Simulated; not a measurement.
# SnSiH4OF (SMILES [F][SnH][O][SiH3]): U-wB97M-V/def2-SVP (core potential)

What is the vertical ionisation energy of SnSiH4OF at U-wB97M-V/def2-SVP (core potential)? 

The calculation is run with an electronic-structure code.

106 further runs of the same task are left out: 3 that didn't finish, 103 set aside as unsound or not needed. Runs told in other sessions of the task aren't counted.

**1. Starting point**

SnSiH4OF has 8 atoms, charge 0, and is taken as a doublet. As SMILES, `[F][SnH][O][SiH3]`. The coordinates come from a PBE0-D4/def2-TZVP relaxation. This is one conformer, not always the lowest.

Bond lengths: F1–Sn2 1.929 Å, Sn2–O3 1.951 Å, O3–Si4 1.640 Å, Sn2–H5 1.742 Å, Si4–H6 1.486 Å, Si4–H7 1.486 Å, Si4–H8 1.489 Å. Angles: F1–Sn2–O3 102.1°, Sn2–O3–Si4 137.7°, F1–Sn2–H5 106.1°, O3–Sn2–H5 105.6°, O3–Si4–H6 108.6°, O3–Si4–H7 110.5°, O3–Si4–H8 111.0°, H6–Si4–H7 109.2°, H6–Si4–H8 108.8°, H7–Si4–H8 108.7°.

**2. The energy at U-wB97M-V/def2-SVP (core potential)**

Contents of molecule.yaml:

```yaml
crystal:
  periodic: [false, false, false]
  atoms:
    - {symbol: F, position_ang: [-1.607300, 1.731700, 1.020300]}
    - {symbol: Sn, position_ang: [-0.420700, 1.874500, -0.493500]}
    - {symbol: O, position_ang: [0.210000, 0.039300, -0.694400]}
    - {symbol: Si, position_ang: [0.713800, -1.182700, 0.276900]}
    - {symbol: H, position_ang: [-1.435700, 2.176300, -1.877100]}
    - {symbol: H, position_ang: [1.729100, -1.982100, -0.456700]}
    - {symbol: H, position_ang: [-0.427200, -2.061300, 0.643600]}
    - {symbol: H, position_ang: [1.330300, -0.652900, 1.525000]}
basis:
  gaussian:
    orbitals: def2-SVP
magnetization:
  spin_polarized: true
  initial_magnetization: 1
hamiltonian:
  xc: {name: wB97M-V}
accuracy: high
output: {orbitals: {seedname: orbitals}}
```

Launch:

```sh
dft run molecule.yaml --threads 1 --pin off --max-ram 3480MiB --events-out events.jsonl --progress --plain --runs-dir runs
```

What it wrote:

```text
Warning: RAYON_NUM_THREADS=1 ignored (pool sized by the plan → 1); use --threads N
Functional definition: wB97M-V
  name "wB97M-V"
  parameter omega = 0.3/bohr
  parameter cx = 0.15
  parameter cx01 = 1.007
  parameter cx10 = 0.259
  parameter css00 = 0.443
  parameter css04 = -1.437
  parameter css10 = -4.535
  parameter css20 = -3.390
  parameter css43 = 4.278
  parameter cos00 = 1.000
  parameter cos10 = 1.358
  parameter cos20 = 2.924
  parameter cos21 = -8.812
  parameter cos60 = -1.390
  parameter cos61 = 9.142
  parameter b = 6.0
  parameter c = 0.01
  gx(w, u) = 1 - cx + cx01*u + cx10*w
  gss(w, u) = css00 + css04*u^4 + css10*w + css20*w^2 + css43*w^4*u^3
  gos(w, u) = cos00 + cos10*w + (cos20 + cos21*u)*w^2 + (cos60 + cos61*u)*w^6
  exchange = spin_sum(e_x_unif_sr(omega)*gx(b97_w, b97_u_x)) + cx*exact_x_sr(omega) + exact_x_lr(omega)
  correlation = spin_sum(e_c_pw_mod_same_spin*gss(b97_w, b97_u_same))
      + integral(e_c_pw_mod_opposite_spin*gos(b97_w_opposite, b97_u_opposite)) + vv10(b, c)
2096 factors; integrals over basis functions are off by at most 8.4e-9 eV
407 factors; integrals over basis functions are off by at most 2.0e-9 eV
mean field evaluation 1: about -18523.0473 eV, gradient 4.0e1 eV
mean field evaluation 2: about -18518.3413 eV, gradient 5.6e1 eV
mean field evaluation 4: about -18529.0067 eV, gradient 2.8e0 eV
mean field evaluation 8: about -18529.1193 eV, gradient 1.6e-1 eV
mean field evaluation 16: about -18529.1201 eV, gradient 1.0e-3 eV
mean field -18529.12006204 eV, -680.9326027914 hartree, gradient 9.9e-8 eV, S^2 0.755048; 0 other end points of the search recorded, 0 dependent functions left out
reference -18529.12006697 eV, -680.9326029725 hartree; 29, 28 occupied and 63, 64 virtual orbitals, 2096 factors
Total energy: -18529.12006697 eV, -680.9326029725 hartree
```

Run time: 2.8 min. Hardware: 1 thread of Arm Neoverse V1, shared host; peak memory 1.2 GiB.

**3. The singlet cation, same level**

Contents of input.yaml:

```yaml
crystal:
  periodic: [false, false, false]
  atoms:
    - {symbol: F, position_ang: [-1.607300, 1.731700, 1.020300]}
    - {symbol: Sn, position_ang: [-0.420700, 1.874500, -0.493500]}
    - {symbol: O, position_ang: [0.210000, 0.039300, -0.694400]}
    - {symbol: Si, position_ang: [0.713800, -1.182700, 0.276900]}
    - {symbol: H, position_ang: [-1.435700, 2.176300, -1.877100]}
    - {symbol: H, position_ang: [1.729100, -1.982100, -0.456700]}
    - {symbol: H, position_ang: [-0.427200, -2.061300, 0.643600]}
    - {symbol: H, position_ang: [1.330300, -0.652900, 1.525000]}
basis:
  gaussian:
    orbitals: def2-SVP
total_charge: 1
hamiltonian:
  xc: {name: wB97M-V}
accuracy: high
output: {orbitals: {seedname: orbitals}}
```

Launch:

```sh
dft run input.yaml --threads 1 --pin off --max-ram 3480MiB --events-out events.jsonl --progress --plain --runs-dir runs
```

What it wrote:

```text
Warning: RAYON_NUM_THREADS=1 ignored (pool sized by the plan → 1); use --threads N
[... 19 set-up lines as earlier in the session ...]
  gx(w, u) = 1 - cx + cx01*u + cx10*w
  gss(w, u) = css00 + css04*u^4 + css10*w + css20*w^2 + css43*w^4*u^3
  gos(w, u) = cos00 + cos10*w + (cos20 + cos21*u)*w^2 + (cos60 + cos61*u)*w^6
[... 2 set-up lines as earlier in the session ...]
      + integral(e_c_pw_mod_opposite_spin*gos(b97_w_opposite, b97_u_opposite)) + vv10(b, c)
2092 factors; integrals over basis functions are off by at most 8.4e-9 eV
407 factors; integrals over basis functions are off by at most 2.0e-9 eV
mean field evaluation 1: about -18503.9281 eV, gradient 9.0e1 eV
mean field evaluation 2: about -18453.2034 eV, gradient 1.7e2 eV
mean field evaluation 4: about -18519.2616 eV, gradient 1.6e1 eV
mean field evaluation 8: about -18519.7822 eV, gradient 1.1e0 eV
mean field evaluation 16: about -18519.7919 eV, gradient 3.1e-3 eV
mean field evaluation 32: about -18519.7919 eV, gradient 1.0e-7 eV
mean field -18519.79189989 eV, -680.5897991551 hartree, gradient 1.3e-8 eV, S^2 0.000000; 0 other end points of the search recorded, 0 dependent functions left out
reference -18519.79190512 eV, -680.5897993473 hartree; 28, 28 occupied and 64, 64 virtual orbitals, 2092 factors
Total energy: -18519.79190512 eV, -680.5897993473 hartree
```

Run time: 2.1 min. Hardware: 1 thread of Arm Neoverse V1, shared host; peak memory 0.67 GiB.

**4. Summary of results**

At U-wB97M-V/def2-SVP (core potential):

```
                                            quantity          value
                      doublet SnSiH4OF: total energy  -680.93260 Eh
doublet SnSiH4OF: HOMO energy (highest over α and β)       -9.14 eV
 doublet SnSiH4OF: LUMO energy (lowest over α and β)       -2.24 eV
                              doublet SnSiH4OF: ⟨S²⟩          0.755
                        singlet cation: total energy  -680.58980 Eh
                         singlet cation: HOMO energy      -15.40 eV
                         singlet cation: LUMO energy       -9.44 eV
                       singlet cation: HOMO–LUMO gap        5.96 eV
  vertical ionisation energy (to the singlet cation)       9.328 eV
```

In words: The vertical ionisation energy comes to 9.33 eV (900 kJ/mol).
